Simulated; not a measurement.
# CH₄OSSi: two torsions

How does the energy of CH4OSSi, SMILES O[SiH2]C=S change over two coordinates at once? A grid of runs gives the map.

Method: RHF/def2-TZVP; program: unnamed code.

## (1) Starting geometry

SMILES `O[SiH2]C=S`, 8 atoms, charge 0, spin multiplicity 1.

Atoms are counted from 1 here; the program's logs count them from 0.

Bond lengths: O1–Si2 1.669 Å, O1–H5 0.989 Å, Si2–C3 1.907 Å, Si2–H6 1.504 Å, Si2–H7 1.504 Å, C3–S4 1.639 Å, C3–H8 1.113 Å. Angles: Si2–O1–H5 107.8°, O1–Si2–C3 105.9°, O1–Si2–H6 112.6°, O1–Si2–H7 112.5°, C3–Si2–H6 108.4°, C3–Si2–H7 108.6°, H6–Si2–H7 108.7°, Si2–C3–S4 118.8°, Si2–C3–H8 122.1°, S4–C3–H8 119.1°.

As a file:

```mol
CH4OSSi
  3D, bonds by distance, orders not assigned

  8  7  0  0  0  0  0  0  0  0999 V2000
   -1.4658    0.9237    0.0571 O   0  0
    0.1972    0.7958    0.1133 Si  0  0
    0.5869   -1.0546   -0.1317 C   0  0
   -0.6570   -2.1037   -0.3243 S   0  0
   -1.8350    0.0166   -0.0794 H   0  0
    0.7649    1.2304    1.4371 H   0  0
    0.8712    1.5773   -0.9810 H   0  0
    1.6298   -1.4428   -0.1468 H   0  0
  1  2  8  0
  1  5  8  0
  2  3  8  0
  2  6  8  0
  2  7  8  0
  3  4  8  0
  3  8  8  0
M  END
```

This geometry comes from a loose relaxation at PBE in a small basis, which is not shown.

## (2) The minimum at this level

The input, input.yaml:

```yaml
crystal:
  periodic: [false, false, false]
  atoms:
    - { symbol: O, position_ang: [-1.465838, 0.923743, 0.057061] }
    - { symbol: Si, position_ang: [0.197167, 0.795804, 0.11333] }
    - { symbol: C, position_ang: [0.586851, -1.054556, -0.131712] }
    - { symbol: S, position_ang: [-0.65703, -2.103669, -0.324317] }
    - { symbol: H, position_ang: [-1.834971, 0.016648, -0.079392] }
    - { symbol: H, position_ang: [0.764851, 1.230367, 1.437084] }
    - { symbol: H, position_ang: [0.87123, 1.577342, -0.98099] }
    - { symbol: H, position_ang: [1.62984, -1.442778, -0.146763] }
basis:
  gaussian: { orbitals: def2-TZVP }
hamiltonian:
  xc: hf
output:
  forces: true
relax:
  f_tol: 0.003
  max_steps: 120
```

Started as:

```bash
$ dft run input.yaml --threads 1 --pin off --max-ram 2560MiB --backend cpu --events-out ev --progress --plain --runs-dir out
```

What it wrote:

```text
Warning: RAYON_NUM_THREADS=1 ignored (pool sized by the plan → 1); use --threads N
The last accepted step is kept in <dir> (removed where the run ends without a failure and the disk answers)
Engine: dft, aarch64-unknown-linux-gnu
Functional definition: HF
  exchange = exact_x
  correlation = 0
1221 factors; their error is unknown
mean field evaluation 1: about -21809.4812 eV, gradient 3.7e1 eV
mean field evaluation 2: about -21811.5643 eV, gradient 2.4e1 eV
mean field evaluation 4: about -21812.5637 eV, gradient 6.9e-1 eV
mean field evaluation 8: about -21812.5664 eV, gradient 2.6e-2 eV
mean field -21812.85505684 eV, -801.6076380547 hartree, gradient 1.8e-5 eV, S^2 0.000000; 0 other end points of the search recorded, 0 dependent functions left out
the calculation of the forces begins
reference -21812.85505684 eV, -801.6076380547 hartree; 24, 24 occupied and 136, 136 virtual orbitals, 1221 factors
relax step   1: F+E_penalty+E_count = -21812.85505684 eV  Δ(F+E_penalty+E_count) = +0.000e0 eV  max|allowed force component| = 1.941e0 eV/Å  Δτ_max = 0.0000 Å  (38 SCF iters, accepted)
these checks for a lower state are left out or cut short: starts, cluster_reference, orbital_swaps, neighbouring_geometries, increment
1221 factors; their error is unknown
mean field evaluation 16: about -21812.5857 eV, gradient 7.4e0 eV
mean field -21813.01303254 eV, -801.6134435545 hartree, gradient 1.5e-5 eV, S^2 0.000000; 0 other end points of the search recorded, 0 dependent functions left out
the calculation of the forces begins
reference -21813.01303254 eV, -801.6134435545 hartree; 24, 24 occupied and 136, 136 virtual orbitals, 1221 factors
relax step   2: F+E_penalty+E_count = -21813.01303254 eV  Δ(F+E_penalty+E_count) = -1.580e-1 eV  max|allowed force component| = 1.240e0 eV/Å  Δτ_max = 0.1347 Å  (44 SCF iters, accepted)
these checks for a lower state are left out or cut short: starts, cluster_reference, orbital_swaps, neighbouring_geometries, increment
1221 factors; their error is unknown
mean field -21813.05461802 eV, -801.6149717927 hartree, gradient 1.5e-5 eV, S^2 0.000000; 0 other end points of the search recorded, 0 dependent functions left out
the calculation of the forces begins
reference -21813.05461802 eV, -801.6149717927 hartree; 24, 24 occupied and 136, 136 virtual orbitals, 1221 factors
relax step   3: F+E_penalty+E_count = -21813.05461802 eV  Δ(F+E_penalty+E_count) = -4.159e-2 eV  max|allowed force component| = 5.641e-1 eV/Å  Δτ_max = 0.0258 Å  (39 SCF iters, accepted)
these checks for a lower state are left out or cut short: starts, cluster_reference, orbital_swaps, neighbouring_geometries, increment
1221 factors; their error is unknown
mean field evaluation 32: about -21813.0645 eV, gradient 2.1e-4 eV
mean field -21813.06454122 eV, -801.6153364637 hartree, gradient 2.1e-5 eV, S^2 0.000000; 0 other end points of the search recorded, 0 dependent functions left out
the calculation of the forces begins
reference -21813.06454122 eV, -801.6153364637 hartree; 24, 24 occupied and 136, 136 virtual orbitals, 1221 factors
relax step   4: F+E_penalty+E_count = -21813.06454122 eV  Δ(F+E_penalty+E_count) = -9.923e-3 eV  max|allowed force component| = 4.826e-1 eV/Å  Δτ_max = 0.0715 Å  (37 SCF iters, accepted)
these checks for a lower state are left out or cut short: starts, cluster_reference, orbital_swaps, neighbouring_geometries, increment
1221 factors; their error is unknown
mean field -21813.07276809 eV, -801.6156387955 hartree, gradient 1.4e-5 eV, S^2 0.000000; 0 other end points of the search recorded, 0 dependent functions left out
the calculation of the forces begins
reference -21813.07276809 eV, -801.6156387955 hartree; 24, 24 occupied and 136, 136 virtual orbitals, 1221 factors
relax step   5: F+E_penalty+E_count = -21813.07276809 eV  Δ(F+E_penalty+E_count) = -8.227e-3 eV  max|allowed force component| = 1.177e-1 eV/Å  Δτ_max = 0.0240 Å  (39 SCF iters, accepted)
these checks for a lower state are left out or cut short: starts, cluster_reference, orbital_swaps, neighbouring_geometries, increment
1221 factors; their error is unknown
mean field -21813.07292640 eV, -801.6156446133 hartree, gradient 1.4e-5 eV, S^2 0.000000; 0 other end points of the search recorded, 0 dependent functions left out
the calculation of the forces begins
reference -21813.07292640 eV, -801.6156446133 hartree; 24, 24 occupied and 136, 136 virtual orbitals, 1221 factors
relax step   6: F+E_penalty+E_count = -21813.07292640 eV  Δ(F+E_penalty+E_count) = -1.583e-4 eV  max|allowed force component| = 1.050e-1 eV/Å  Δτ_max = 0.0067 Å  (38 SCF iters, accepted)
these checks for a lower state are left out or cut short: starts, cluster_reference, orbital_swaps, neighbouring_geometries, increment
1221 factors; their error is unknown
mean field -21813.07394628 eV, -801.6156820931 hartree, gradient 2.3e-5 eV, S^2 0.000000; 0 other end points of the search recorded, 0 dependent functions left out
the calculation of the forces begins
reference -21813.07394628 eV, -801.6156820931 hartree; 24, 24 occupied and 136, 136 virtual orbitals, 1221 factors
relax step   7: F+E_penalty+E_count = -21813.07394628 eV  Δ(F+E_penalty+E_count) = -1.020e-3 eV  max|allowed force component| = 6.187e-2 eV/Å  Δτ_max = 0.0153 Å  (39 SCF iters, accepted)
these checks for a lower state are left out or cut short: starts, cluster_reference, orbital_swaps, neighbouring_geometries, increment
1221 factors; their error is unknown
mean field -21813.07404423 eV, -801.6156856927 hartree, gradient 1.7e-5 eV, S^2 0.000000; 0 other end points of the search recorded, 0 dependent functions left out
the calculation of the forces begins
reference -21813.07404423 eV, -801.6156856927 hartree; 24, 24 occupied and 136, 136 virtual orbitals, 1221 factors
relax step   8: F+E_penalty+E_count = -21813.07404423 eV  Δ(F+E_penalty+E_count) = -9.795e-5 eV  max|allowed force component| = 8.962e-3 eV/Å  Δτ_max = 0.0054 Å  (38 SCF iters, accepted)
these checks for a lower state are left out or cut short: starts, cluster_reference, orbital_swaps, neighbouring_geometries, increment
1221 factors; their error is unknown
mean field evaluation 64: about -21813.0740 eV, gradient 1.4e-5 eV
mean field -21813.07404763 eV, -801.6156858176 hartree, gradient 1.4e-5 eV, S^2 0.000000; 0 other end points of the search recorded, 0 dependent functions left out
the calculation of the forces begins
reference -21813.07404763 eV, -801.6156858176 hartree; 24, 24 occupied and 136, 136 virtual orbitals, 1221 factors
relax step   9: F+E_penalty+E_count = -21813.07404763 eV  Δ(F+E_penalty+E_count) = -3.400e-6 eV  max|allowed force component| = 7.916e-3 eV/Å  Δτ_max = 0.0020 Å  (39 SCF iters, accepted)
these checks for a lower state are left out or cut short: starts, cluster_reference, orbital_swaps, neighbouring_geometries, increment
1221 factors; their error is unknown
mean field -21813.07404991 eV, -801.6156859015 hartree, gradient 1.4e-5 eV, S^2 0.000000; 0 other end points of the search recorded, 0 dependent functions left out
the calculation of the forces begins
reference -21813.07404991 eV, -801.6156859015 hartree; 24, 24 occupied and 136, 136 virtual orbitals, 1221 factors
relax step  10: F+E_penalty+E_count = -21813.07404991 eV  Δ(F+E_penalty+E_count) = -2.282e-6 eV  max|allowed force component| = 9.383e-4 eV/Å  Δτ_max = 0.0013 Å  (39 SCF iters, accepted)
1221 factors; their error is unknown
mean field -21813.07404991 eV, -801.6156859015 hartree, gradient 1.4e-5 eV, S^2 0.000000; 1 other end points of the search recorded, 0 dependent functions left out
the calculation of the forces begins
reference -21813.07404991 eV, -801.6156859015 hartree; 24, 24 occupied and 136, 136 virtual orbitals, 1221 factors
Total energy: -21813.07404991 eV, -801.6156859015 hartree
Atom 0 at    -1.418131     0.960915     0.068128 Å, force     0.000010     0.000160     0.000085 eV/Å
Atom 1 at     0.183276     0.755555     0.107591 Å, force    -0.000682    -0.000246     0.000081 eV/Å
Atom 2 at     0.596657    -1.079549    -0.133634 Å, force    -0.000319     0.000106    -0.000003 eV/Å
Atom 3 at    -0.520268    -2.208499    -0.338400 Å, force     0.000478     0.000130    -0.000096 eV/Å
Atom 4 at    -1.970272     0.207157    -0.059672 Å, force     0.000166     0.000079    -0.000036 eV/Å
Atom 5 at     0.742084     1.177108     1.403464 Å, force     0.000111     0.000442     0.000149 eV/Å
Atom 6 at     0.843064     1.512442    -0.969901 Å, force    -0.000012     0.000268    -0.000127 eV/Å
Atom 7 at     1.635689    -1.382227    -0.133275 Å, force     0.000248    -0.000938    -0.000052 eV/Å
Dipole moment:     0.258613     0.010261     0.012592 e Å
```

Wall time 53 s (1 thread of Arm Neoverse V2, shared host); peak memory 0.34 GiB.

Relaxation path:

```csv
step,energy from step 1 (eV),largest force component (eV/Å)
1,0.0000,1.9414
2,-0.1580,1.2396
3,-0.1996,0.5641
4,-0.2095,0.4826
5,-0.2177,0.1177
6,-0.2179,0.1050
7,-0.2189,0.0619
8,-0.2190,0.0090
9,-0.2190,0.0079
10,-0.2190,0.0009
```

Close pairs (by a distance rule), those that changed most:

```csv
bond,before (Å),after (Å),change (Å)
O1–Si2,1.669,1.615,-0.054
O1–H5,0.989,0.943,-0.046
C3–S4,1.639,1.601,-0.037
Si2–H6,1.504,1.473,-0.032
Si2–H7,1.504,1.473,-0.031
C3–H8,1.113,1.082,-0.031
Si2–C3,1.907,1.896,-0.010
```

## (3) Setting up the map

The axes are (1) dihedral H5–O1–Si2–C3: 18 values from −180 to 160 °, periodic; (2) dihedral O1–Si2–C3–S4: 18 values from −180 to 160 °, periodic.

Nothing else is relaxed (all other coordinates rigid). Energies count from the relaxed molecule at the same level. Points are written as (first, second).

Below, 3 of the grid's runs; all are launched alike.

(Part 1 of 2 ends here.)
